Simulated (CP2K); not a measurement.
# C3H12AlN (SMILES C[N+](C)(C)[AlH3-]) at 3 levels

Aim: a comparison of 3 runs (BLYP-D3(BJ)/DZVP-MOLOPT-SR-GTH, PBE/DZVP-MOLOPT-SR-GTH, PBE/TZV2P-MOLOPT-PBE-GTH) of C3H12AlN. 

Program for the calculation: CP2K 2026.2.

## 1. The structure to begin with

C3H12AlN has 17 atoms, charge 0, and is taken as a singlet. As SMILES, `C[N+](C)(C)[AlH3-]`. Geometry: relaxed at PBE0-D4/def2-TZVP.

Bond lengths: C1–N2 1.467 Å, N2–C3 1.467 Å, N2–C4 1.467 Å, N2–Al5 2.053 Å, C1–H6 1.090 Å, C1–H7 1.096 Å, C1–H8 1.090 Å, C3–H9 1.090 Å, C3–H10 1.090 Å, C3–H11 1.096 Å, C4–H12 1.090 Å, C4–H13 1.096 Å, C4–H14 1.090 Å, Al5–H15 1.606 Å, Al5–H16 1.606 Å, Al5–H17 1.606 Å. Some angles: C1–N2–C3 110.1°, C1–N2–C4 110.1°, C1–N2–Al5 108.8°, C3–N2–C4 110.1°, C3–N2–Al5 108.8°, C4–N2–Al5 108.8°, N2–C1–H6 109.2°, N2–C1–H7 110.6°, N2–C1–H8 109.2°, N2–C3–H9 109.2°.

## 2. A single-point energy at BLYP-D3(BJ)/DZVP-MOLOPT-SR-GTH (core potential) (run 1)

job.inp

```
&FORCE_EVAL
 METHOD QS
 &DFT
  BASIS_SET_FILE_NAME BASIS_MOLOPT
  POTENTIAL_FILE_NAME GTH_POTENTIALS
  &QS
   METHOD GPW
   EPS_DEFAULT 1.0E-10
  &END
  &MGRID
   CUTOFF 400
   REL_CUTOFF 50
   NGRIDS 4
  &END
  &POISSON
   PERIODIC NONE
   POISSON_SOLVER MULTIPOLE
  &END
  &SCF
   SCF_GUESS ATOMIC
   EPS_SCF 1.0E-06
   MAX_SCF 40
   &OT
    MINIMIZER CG
    PRECONDITIONER FULL_SINGLE_INVERSE
   &END
   &OUTER_SCF
    EPS_SCF 1.0E-06
    MAX_SCF 8
   &END
  &END
  &XC
   &XC_FUNCTIONAL BLYP
   &END
   &VDW_POTENTIAL
    POTENTIAL_TYPE PAIR_POTENTIAL
    &PAIR_POTENTIAL
     TYPE DFTD3(BJ)
     PARAMETER_FILE_NAME dftd3.dat
     REFERENCE_FUNCTIONAL BLYP
     R_CUTOFF 15
    &END
   &END
  &END
  &PRINT
   &MOMENTS
    PERIODIC F
    REFERENCE COM
    MAX_MOMENT 1
   &END
   &MO_CUBES
    NLUMO 1
    NHOMO -1
    WRITE_CUBE F
   &END
   &HIRSHFELD OFF
   &END
  &END
 &END
 &SUBSYS
  &CELL
   ABC 11.7 11.1 11.9
   PERIODIC NONE
  &END
  &COORD
   UNIT bohr
   C     -0.7748444     0.6302048    -2.6878709
   N      0.1729855    -0.0772898    -0.1804122
   C      2.5972963     1.1745782     0.3114269
   C      0.4693513    -2.8287877    -0.0137572
   Al    -2.3926011     1.0690748     2.4951755
   H     -1.0285590     2.6729798    -2.7657843
   H      0.5545212     0.0421787    -4.1635391
   H     -2.5977309    -0.2754654    -3.0045701
   H      3.2526533     0.6672434     2.1972979
   H      2.3361172     3.2162383     0.2287513
   H      4.0120586     0.6017833    -1.0889358
   H      1.1275618    -3.3273164     1.8734745
   H      1.8316359    -3.5028908    -1.4210174
   H     -1.3550659    -3.7288454    -0.3373728
   H     -2.4016907     4.0556924     1.9578130
   H     -4.8226945    -0.5079584     1.5915840
   H     -0.9809946     0.1185803     5.0076797
  &END
  &TOPOLOGY
   &CENTER_COORDINATES
   &END
  &END
  &KIND C
   BASIS_SET DZVP-MOLOPT-SR-GTH-q4
   POTENTIAL GTH-BLYP-q4
  &END
  &KIND N
   BASIS_SET DZVP-MOLOPT-SR-GTH-q5
   POTENTIAL GTH-BLYP-q5
  &END
  &KIND Al
   BASIS_SET DZVP-MOLOPT-SR-GTH-q3
   POTENTIAL GTH-BLYP-q3
  &END
  &KIND H
   BASIS_SET DZVP-MOLOPT-SR-GTH-q1
   POTENTIAL GTH-BLYP-q1
  &END
 &END
&END

&GLOBAL
 PROJECT job
 RUN_TYPE ENERGY
 PRINT_LEVEL MEDIUM
&END
```

Launch:

```
$ OMP_NUM_THREADS=1 cp2k.psmp -i job.inp -o job.out
```

The program printed:

```text
CP2K| version string:                                       CP2K version 2026.2
[...]
 GLOBAL| Method name                                                        CP2K
[...]
 GLOBAL| Run type                                                         ENERGY
[...]
 DFT| Spin restricted Kohn-Sham (RKS) calculation                            RKS
 DFT| Multiplicity                                                             1
[...]
 DFT| Charge                                                                   0
[...]
 FUNCTIONAL| BECKE88:
 FUNCTIONAL| LYP:
[...]
 QS| Method:                                                                 GPW
[...]
 QS| Density cutoff [a.u.]:                                                200.0
[...]
 QS| Relative density cutoff [a.u.]:                                        25.0
[...]
                             - Atoms:                                         17
[...]
                             - Spherical basis functions:                    125
[...]
 Number of electrons:                                                         32
[...]
     1 OT CG       0.80E-01    3.5     0.12375926       -32.0146147752 -3.20E+01
[...]
    30 OT CG       0.12E+00    4.2     0.00000094       -36.0780565070 -2.30E-10
  *** SCF run converged in    30 steps ***
[...]
  Overlap energy of the core charge distribution:               0.00000261218549
  Self energy of the core charge distribution:                -87.55195490168444
  Core Hamiltonian energy:                                     27.47739976982208
  Hartree energy:                                              36.82365092337485
  Exchange-correlation energy:                                -12.79607125381135
  Dispersion energy:                                           -0.03108365692885
  Total energy:                                               -36.07805650704223
[...]
                     Mulliken Population Analysis
 #  Atom  Element  Kind  Atomic population                           Net charge
       1     C        1          4.169979                             -0.169979
       2     N        2          4.883027                              0.116973
       3     C        1          4.169810                             -0.169810
       4     C        1          4.170265                             -0.170265
       5     Al       3          3.377763                             -0.377763
       6     H        4          0.926827                              0.073173
       7     H        4          0.933339                              0.066661
       8     H        4          0.926854                              0.073146
       9     H        4          0.926874                              0.073126
      10     H        4          0.926785                              0.073215
      11     H        4          0.933320                              0.066680
      12     H        4          0.926875                              0.073125
[...]
  Dipole moment [Debye]
    X=  0.3344756E+01 Y= -0.1492854E+01 Z= -0.3484625E+01  Total=      5.0555531
[...]
 HOMO - LUMO gap [eV] :    6.230134
 ENERGY| Total FORCE_EVAL ( QS ) energy [hartree]            -36.078056507042227
[...]
```

It took 3.2 min on 1 thread of Intel Xeon Platinum 8259CL at 2.50GHz (Skylake/Cascade Lake), shared host; peak memory 1.2 GiB.

## 3. A single-point energy at PBE/DZVP-MOLOPT-SR-GTH (core potential) (run 2)

mol.inp

```
&global
  project_name mol
  run_type ENERGY
  print_level MEDIUM
&end global

&force_eval
  method QS
  &dft
    basis_set_file_name BASIS_MOLOPT
    potential_file_name GTH_POTENTIALS
    charge 0
    multiplicity 1
    # Quickstep
    &qs
      method GPW
      eps_default 1.0E-10
    &end qs
    # real-space grids
    &mgrid
      cutoff 400
      rel_cutoff 50
      ngrids 4
    &end mgrid
    &poisson
      periodic NONE
      poisson_solver MULTIPOLE
    &end poisson
    &scf
      scf_guess ATOMIC
      eps_scf 1.0E-06
      max_scf 100
      added_mos 3
      &diagonalization
        algorithm STANDARD
      &end diagonalization
      &mixing
        method PULAY_MIXING
        alpha 0.2
        nbuffer 4
      &end mixing
    &end scf
    &xc
      &xc_functional PBE
      &end xc_functional
    &end xc
    # extra output
    &print
      &moments
        periodic F
        reference COM
        max_moment 1
      &end moments
      &mo ON
        energies T
        occupation_numbers T
        ndigits 6
        &each
          qs_scf 0
        &end each
        add_last NUMERIC
      &end mo
      &hirshfeld OFF
      &end hirshfeld
    &end print
  &end dft
  # structure
  &subsys
    &cell
      abc [angstrom] 11.7 11.1 11.9
      periodic NONE
    &end cell
    &coord
      C     -0.410030     0.333490    -1.422360
      N      0.091540    -0.040900    -0.095470
      C      1.374430     0.621560     0.164800
      C      0.248370    -1.496930    -0.007280
      Al    -1.266110     0.565730     1.320390
      H     -0.544290     1.414480    -1.463590
      H      0.293440     0.022320    -2.203250
      H     -1.374660    -0.145770    -1.589950
      H      1.721230     0.353090     1.162760
      H      1.236220     1.701960     0.121050
      H      2.123090     0.318450    -0.576240
      H      0.596680    -1.760740     0.991400
      H      0.969260    -1.853650    -0.751970
      H     -0.717070    -1.973220    -0.178530
      H     -1.270920     2.146180     1.036030
      H     -2.552060    -0.268800     0.842230
      H     -0.519120     0.062750     2.649950
    &end coord
    &topology
      &center_coordinates
      &end center_coordinates
    &end topology
    &kind C
      basis_set DZVP-MOLOPT-SR-GTH-q4
      potential GTH-PBE-q4
    &end kind
    &kind N
      basis_set DZVP-MOLOPT-SR-GTH-q5
      potential GTH-PBE-q5
    &end kind
    &kind Al
      basis_set DZVP-MOLOPT-SR-GTH-q3
      potential GTH-PBE-q3
    &end kind
    &kind H
      basis_set DZVP-MOLOPT-SR-GTH-q1
      potential GTH-PBE-q1
    &end kind
  &end subsys
&end force_eval
```

Launch:

```
$ OMP_NUM_THREADS=1 cp2k.psmp -i mol.inp -o mol.out
```

The program printed, cut to the lines that bear on the results:

```text
CP2K| version string:                                       CP2K version 2026.2
[...]
 GLOBAL| Method name                                                        CP2K
[...]
 GLOBAL| Run type                                                         ENERGY
[...]
 DFT| Spin restricted Kohn-Sham (RKS) calculation                            RKS
 DFT| Multiplicity                                                             1
[...]
 DFT| Charge                                                                   0
[...]
 FUNCTIONAL| PBE:
 QS| Method:                                                                 GPW
[...]
 QS| Density cutoff [a.u.]:                                                200.0
[...]
 QS| Relative density cutoff [a.u.]:                                        25.0
[...]
                             - Atoms:                                         17
[...]
                             - Spherical basis functions:                    125
[...]
 Number of electrons:                                                         32
[...]
     1 NoMix/Diag. 0.20E+00    3.6     0.91553215       -34.5770504338 -3.46E+01
[...]
    22 Pulay/Diag. 0.20E+00    5.2     0.00000064       -36.1580646823  3.20E-06
  *** SCF run converged in    22 steps ***
[...]
  Overlap energy of the core charge distribution:               0.00000267947812
  Self energy of the core charge distribution:                -87.42322596195129
  Core Hamiltonian energy:                                     27.27007654576311
  Hartree energy:                                              36.88153240589868
  Exchange-correlation energy:                                -12.88645035145412
  Total energy:                                               -36.15806468226550
[...]
                     Mulliken Population Analysis
 #  Atom  Element  Kind  Atomic population                           Net charge
       1     C        1          4.212482                             -0.212482
       2     N        2          4.886646                              0.113354
       3     C        1          4.212483                             -0.212483
       4     C        1          4.212622                             -0.212622
[...]
  Dipole moment [Debye]
    X=  0.3345918E+01 Y= -0.1493202E+01 Z= -0.3485611E+01  Total=      5.0571045
 ENERGY| Total FORCE_EVAL ( QS ) energy [hartree]            -36.158064682265504
[...]
```

It took 1.8 min on 1 thread of Intel Xeon Platinum 8259CL at 2.50GHz (Skylake/Cascade Lake), shared host; peak memory 1.6 GiB.

## 4. A single-point energy at PBE/TZV2P-MOLOPT-PBE-GTH (core potential) (run 3)

molecule.inp

```
&GLOBAL
 PROJECT molecule
 RUN_TYPE ENERGY
 PRINT_LEVEL MEDIUM
&END GLOBAL
&FORCE_EVAL
 METHOD Quickstep
 &DFT
  BASIS_SET_FILE_NAME BASIS_MOLOPT_UZH
  POTENTIAL_FILE_NAME POTENTIAL_UZH
  CHARGE 0
  MULTIPLICITY 1
  # Quickstep
  &QS
   METHOD GPW
   EPS_DEFAULT 1.0E-10
  &END QS
  # plane-wave cutoff in Ry
  &MGRID
   CUTOFF 400
   REL_CUTOFF 50
   NGRIDS 4
  &END MGRID
  &POISSON
   PERIODIC NONE
   POISSON_SOLVER MULTIPOLE
  &END POISSON
  # SCF settings
  &SCF
   SCF_GUESS ATOMIC
   EPS_SCF 1.0E-06
   MAX_SCF 150
   ADDED_MOS 10
   &DIAGONALIZATION
    ALGORITHM STANDARD
   &END DIAGONALIZATION
   &MIXING
    METHOD BROYDEN_MIXING
    ALPHA 0.2
    NBUFFER 4
   &END MIXING
  &END SCF
  # functional
  &XC
   &XC_FUNCTIONAL PBE
   &END XC_FUNCTIONAL
  &END XC
  # extra output
  &PRINT
   &MOMENTS
    PERIODIC F
    REFERENCE COM
    MAX_MOMENT 1
   &END MOMENTS
   &MO ON
    ENERGIES T
    OCCUPATION_NUMBERS T
    NDIGITS 6
    &EACH
     QS_SCF 0
    &END EACH
    ADD_LAST NUMERIC
   &END MO
   &HIRSHFELD OFF
   &END HIRSHFELD
  &END PRINT
 &END DFT
 # structure
 &SUBSYS
  # box in angstrom
  &CELL
   ABC [angstrom] 11.7 11.1 11.9
   PERIODIC NONE
  &END CELL
  &COORD
   UNIT bohr
   C     -0.7748444     0.6302048    -2.6878709
   N      0.1729855    -0.0772898    -0.1804122
   C      2.5972963     1.1745782     0.3114269
   C      0.4693513    -2.8287877    -0.0137572
   Al    -2.3926011     1.0690748     2.4951755
   H     -1.0285590     2.6729798    -2.7657843
   H      0.5545212     0.0421787    -4.1635391
   H     -2.5977309    -0.2754654    -3.0045701
   H      3.2526533     0.6672434     2.1972979
   H      2.3361172     3.2162383     0.2287513
   H      4.0120586     0.6017833    -1.0889358
   H      1.1275618    -3.3273164     1.8734745
   H      1.8316359    -3.5028908    -1.4210174
   H     -1.3550659    -3.7288454    -0.3373728
   H     -2.4016907     4.0556924     1.9578130
   H     -4.8226945    -0.5079584     1.5915840
   H     -0.9809946     0.1185803     5.0076797
  &END COORD
  &TOPOLOGY
   &CENTER_COORDINATES
   &END CENTER_COORDINATES
  &END TOPOLOGY
  &KIND C
   BASIS_SET TZV2P-MOLOPT-PBE-GTH-q4
   POTENTIAL GTH-PBE-q4
  &END KIND
  &KIND N
   BASIS_SET TZV2P-MOLOPT-PBE-GTH-q5
   POTENTIAL GTH-PBE-q5
  &END KIND
  &KIND Al
   BASIS_SET TZV2P-MOLOPT-PBE-GTH-q3
   POTENTIAL GTH-PBE-q3
  &END KIND
  &KIND H
   BASIS_SET TZV2P-MOLOPT-PBE-GTH-q1
   POTENTIAL GTH-PBE-q1
  &END KIND
 &END SUBSYS
&END FORCE_EVAL
```

Launch:

```
$ OMP_NUM_THREADS=1 cp2k.psmp -i molecule.inp > molecule.out 2>&1
```

The program printed, cut to the lines that bear on the results:

```text
CP2K| version string:                                       CP2K version 2026.2
[...]
 GLOBAL| Method name                                                        CP2K
[...]
 GLOBAL| Run type                                                         ENERGY
[...]
 DFT| Spin restricted Kohn-Sham (RKS) calculation                            RKS
 DFT| Multiplicity                                                             1
[...]
 DFT| Charge                                                                   0
[...]
 FUNCTIONAL| PBE:
 QS| Method:                                                                 GPW
[...]
 QS| Density cutoff [a.u.]:                                                200.0
[...]
 QS| Relative density cutoff [a.u.]:                                        25.0
[...]
                             - Atoms:                                         17
[...]
                             - Spherical basis functions:                    313
[...]
 Number of electrons:                                                         32
[...]
     1 NoMix/Diag. 0.20E+00    4.2     1.48628131       -35.4805437578 -3.55E+01
[...]
    31 Broy./Diag. 0.20E+00    5.6     0.00000097       -36.1740115335  3.24E-06
  *** SCF run converged in    31 steps ***
[...]
  Overlap energy of the core charge distribution:               0.00000275280393
  Self energy of the core charge distribution:                -87.36007259149991
  Core Hamiltonian energy:                                     27.16119111149455
  Hartree energy:                                              36.89621873446678
  Exchange-correlation energy:                                -12.87135154079480
  Total energy:                                               -36.17401153352945
[...]
                     Mulliken Population Analysis
 #  Atom  Element  Kind  Atomic population                           Net charge
       1     C        1          3.623919                              0.376081
       2     N        2          5.422584                             -0.422584
       3     C        1          3.623303                              0.376697
       4     C        1          3.623296                              0.376704
[...]
  Dipole moment [Debye]
    X=  0.3403481E+01 Y= -0.1521488E+01 Z= -0.3545382E+01  Total=      5.1447390
 ENERGY| Total FORCE_EVAL ( QS ) energy [hartree]            -36.174011533529452
[...]
```

Wall time 2.9 min (1 thread of Intel Xeon Platinum 8259CL at 2.50GHz (Skylake/Cascade Lake), shared host); peak memory 1.7 GiB.

## 5. The series

```
run                                            level  core potential  iteration cap  energy (Eh)  dipole moment (D)  HOMO energy (eV)  LUMO energy (eV)  wall time
  1  BLYP-D3(BJ)/DZVP-MOLOPT-SR-GTH (core potential)        GTH-BLYP             40   -36.078057               5.06             -5.81              0.42    3.2 min
  2          PBE/DZVP-MOLOPT-SR-GTH (core potential)         GTH-PBE            100   -36.158065               5.06             -5.91              0.18    1.8 min
  3        PBE/TZV2P-MOLOPT-PBE-GTH (core potential)         GTH-PBE            150   -36.174012               5.14             -6.08             -0.23    2.9 min
```

## 6. Results

| quantity | value |
| --- | --- |
| run 3: total energy | -36.17401 Eh |
| run 3: dipole moment | 5.14 D |
| run 3: HOMO energy | -6.08 eV |
| run 3: LUMO energy | -0.23 eV |
| run 3: HOMO–LUMO gap | 5.84 eV |

The dipole moment (its size) runs from 5.06 D (BLYP-D3(BJ)/DZVP-MOLOPT-SR-GTH) to 5.14 D (PBE/TZV2P-MOLOPT-PBE-GTH). The two ends differ in method and basis. The HOMO–LUMO gap runs from 5.84 eV (PBE/TZV2P-MOLOPT-PBE-GTH) to 6.23 eV (BLYP-D3(BJ)/DZVP-MOLOPT-SR-GTH). Totals of different functionals can't be ranked against each other. All runs together took 8 min, the longest 3.2 min.
